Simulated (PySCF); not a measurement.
**One shape, several levels: TiH2SCl2O (SMILES [OH][Ti]([SH])([Cl])[Cl])**

We compute a comparison of 6 runs (B2PLYP/6-31G*, B3LYP/6-31G*, CAM-B3LYP/6-31G*, PBE0/6-31G*, SVWN5/6-31G*, SCS-MP2/6-31G*) of TiH2SCl2O. The job is set up through a Python script.

Program for the calculation: PySCF 2.14.0.

4 further runs of the same task are left out: 1 that didn't finish, 3 set aside as unsound or not needed.

## (1) Starting point

TiH2SCl2O: 7 atoms, total charge 0, spin state singlet. SMILES: `[OH][Ti]([SH])([Cl])[Cl]`. The coordinates come from a PBE0-D4/def2-TZVP relaxation. This is one conformer, not always the lowest.

Bond lengths: O1–Ti2 1.744 Å, Ti2–S3 2.268 Å, Ti2–Cl4 2.192 Å, Ti2–Cl5 2.188 Å, O1–H6 0.958 Å, S3–H7 1.349 Å. Angles: O1–Ti2–S3 104.3°, O1–Ti2–Cl4 112.2°, O1–Ti2–Cl5 111.5°, S3–Ti2–Cl4 109.9°, S3–Ti2–Cl5 109.5°, Cl4–Ti2–Cl5 109.4°, Ti2–O1–H6 149.2°, Ti2–S3–H7 90.9°.

## (2) The energy at B2PLYP/6-31G(d) (spherical functions) (run 1)

input.py

```python
from pyscf import gto, dft, mp

system = gto.Mole()
system.atom = '''
O     -2.602720     1.055790     1.629511
Ti    -0.255491     0.072754    -0.464684
S      2.603476    -1.938481     2.014637
Cl    -1.711336    -2.535257    -3.333666
Cl     1.555245     3.287746    -2.328332
H     -3.522261     2.404299     2.410913
H      4.048549    -2.475352    -0.014929
'''
system.verbose = 3
system.unit = 'bohr'
system.max_memory = 1860
system.spin = 0
system.basis = '6-31g*'
system.charge = 0
system.build()

myscf = dft.RKS(system, xc='0.53*HF + 0.47*B88, 0.73*LYP')
myscf.conv_tol = 1e-10
myscf.grids.level = 5
myscf.kernel()
if not myscf.converged:
    myscf = myscf.newton().run(myscf.mo_coeff, myscf.mo_occ)

pt = mp.MP2(myscf, frozen=21).run()
etot = myscf.e_tot + 0.27 * pt.e_corr
print('PT2 part  %.8f' % (0.27 * pt.e_corr))
print(f'total energy: {etot:.8f} hartree')
```

Command:

```console
$ OMP_NUM_THREADS=1 python input.py
```

Standard output:

```text
converged SCF energy = -2243.56722781739
E(RMP2) = -2244.72229596206  E_corr = -1.15506814467095
E(SCS-RMP2) = -2244.65663623745  E_corr = -1.08940842006145
PT2 part  -0.31186840
total energy: -2243.87909622 hartree
```

It took 41 s on 1 thread of Arm Neoverse V1, shared host; peak memory 0.58 GiB.

## (3) The energy at B3LYP/6-31G(d) (spherical functions) (run 2)

run.py

```python
from pyscf import gto, dft

mol = gto.M(
    atom=[
    ('O', (-1.377300, 0.558700, 0.862300)),
    ('Ti', (-0.135200, 0.038500, -0.245900)),
    ('S', (1.377700, -1.025800, 1.066100)),
    ('Cl', (-0.905600, -1.341600, -1.764100)),
    ('Cl', (0.823000, 1.739800, -1.232100)),
    ('H', (-1.863900, 1.272300, 1.275800)),
    ('H', (2.142400, -1.309900, -0.007900)),
],
    max_memory=1860,
    charge=0,
    basis='6-31g*',
    verbose=3,
)

mf = dft.RKS(mol, xc='b3lyp')
mf.conv_tol = 1e-10
mf.grids.level = 5
mf.kernel()
if not mf.converged:
    mf = mf.newton().run(mf.mo_coeff, mf.mo_occ)

e_tot = mf.e_tot
print('E(%s) = %.9f' % ('B3LYP', e_tot))
```

Command:

```console
$ OMP_NUM_THREADS=1 python run.py
```

Standard output:

```text
converged SCF energy = -2244.64448940844
E(B3LYP) = -2244.644489408
```

Run time: 41 s. Hardware: 1 thread of Arm Neoverse V1, shared host; peak memory 0.58 GiB.

Runs 3 to 4 aren't shown in full; the table further down has their settings and results.

## (4) A single-point energy at SVWN5/6-31G(d) (spherical functions) (run 5)

run.py

```python
# [OH][Ti]([SH])([Cl])[Cl]
from pyscf import gto, dft

mol = gto.M(
    atom='''
O     -2.602720     1.055790     1.629511
Ti    -0.255491     0.072754    -0.464684
S      2.603476    -1.938481     2.014637
Cl    -1.711336    -2.535257    -3.333666
Cl     1.555245     3.287746    -2.328332
H     -3.522261     2.404299     2.410913
H      4.048549    -2.475352    -0.014929
''',
    verbose=3,
    max_memory=1860,
    unit='bohr',
    basis='6-31g*',
)

calc0 = dft.RKS(mol)
calc0.xc = 'svwn'
calc0.conv_tol = 1e-10
calc0.grids.level = 5
calc0.kernel()
if not calc0.converged:
    calc0 = calc0.newton().run(calc0.mo_coeff, calc0.mo_occ)

energy = calc0.e_tot
print(f'total energy: {energy:.8f} hartree')
```

Command:

```console
$ OMP_NUM_THREADS=1 python run.py
```

Standard output:

```text
converged SCF energy = -2237.70189654159
total energy: -2237.70189654 hartree
```

Run time: 23 s. Hardware: 1 thread of Arm Neoverse V1, shared host; peak memory 0.38 GiB.

## (5) The energy at SCS-MP2/6-31G(d) (spherical functions) (run 6)

geometry.xyz

```xyz
7

O     -1.377300     0.558700     0.862300
Ti    -0.135200     0.038500    -0.245900
S      1.377700    -1.025800     1.066100
Cl    -0.905600    -1.341600    -1.764100
Cl     0.823000     1.739800    -1.232100
H     -1.863900     1.272300     1.275800
H      2.142400    -1.309900    -0.007900
```

input.py

```python
from pyscf import gto, scf, mp

mol = gto.M(
    atom='geometry.xyz',
    max_memory=1860,
    verbose=3,
    basis='6-31g*',
    charge=0,
    spin=0,
)

mf = scf.RHF(mol)
mf.conv_tol = 1e-10
mf.kernel()
if not mf.converged:
    mf = mf.newton().run(mf.mo_coeff, mf.mo_occ)

pt = mp.MP2(mf, frozen=21).run()
e_tot = mf.e_tot + 1.2 * pt.e_corr_os + pt.e_corr_ss / 3
print('E = %.10f Eh' % e_tot)
```

Command:

```console
$ OMP_NUM_THREADS=1 python input.py
```

Standard output:

```text
converged SCF energy = -2241.02658250033
E(RMP2) = -2241.91825544692  E_corr = -0.891672946599155
E(SCS-RMP2) = -2241.8725568591  E_corr = -0.845974358770886
E = -2241.8725568591 Eh
```

It took 6.6 s on 1 thread of Arm Neoverse V1, shared host; peak memory 0.3 GiB.

## (6) Overview of the runs

| run | level | frozen core orbitals | integration grid | energy (Eh) | dipole moment (D) of the reference | HOMO energy (eV) | LUMO energy (eV) | wall time |
| --- | --- | --- | --- | --- | --- | --- | --- | --- |
| 1 | B2PLYP/6-31G* (spherical functions) | 21 | 5 | -2243.879096 | 2.18 | -9.02 | -1.71 | 41 s |
| 2 | B3LYP/6-31G* (spherical functions) | – | 5 | -2244.644489 | 2.17 | -7.73 | -3.22 | 41 s |
| 3 | CAM-B3LYP/6-31G* (spherical functions) | – | 5 | -2244.612349 | 2.24 | -9.25 | -1.95 | 98 s |
| 4 | PBE0/6-31G* (spherical functions) | – | 5 | -2243.856721 | 2.18 | -8.04 | -3.06 | 39 s |
| 5 | SVWN5/6-31G* (spherical functions) | – | 5 | -2237.701897 | 2.14 | -6.88 | -3.98 | 23 s |
| 6 | SCS-MP2/6-31G* (spherical functions) | 21 | – | -2241.872557 | 2.21 | -10.87 | 0.63 | 6.6 s |

## (7) Summary of results

| quantity | value |
| --- | --- |
| run 6: total energy | -2241.87256 Eh |
| run 6: dipole moment (Hartree–Fock density) | 2.21 D |
| run 6: HOMO energy (Hartree–Fock orbitals) | -10.87 eV |
| run 6: LUMO energy (Hartree–Fock orbitals) | 0.63 eV |
| run 6: HOMO–LUMO gap (Hartree–Fock orbitals) | 11.50 eV |
| run 6: correlation energy (21 core orbitals frozen) | -846.0 mEh |

What this shows: Over runs 1, 2, 3, 4, 5 the dipole moment (its size) runs from 2.14 D (SVWN5/6-31G*) to 2.24 D (CAM-B3LYP/6-31G*). Over runs 1, 2, 3, 4, 5 the HOMO–LUMO gap runs from 2.89 eV (SVWN5/6-31G*) to 7.31 eV (B2PLYP/6-31G*). A double hybrid's value is that of its SCF part. Totals of different functionals can't be ranked against each other. All runs together took 4.2 min, the longest 98 s.
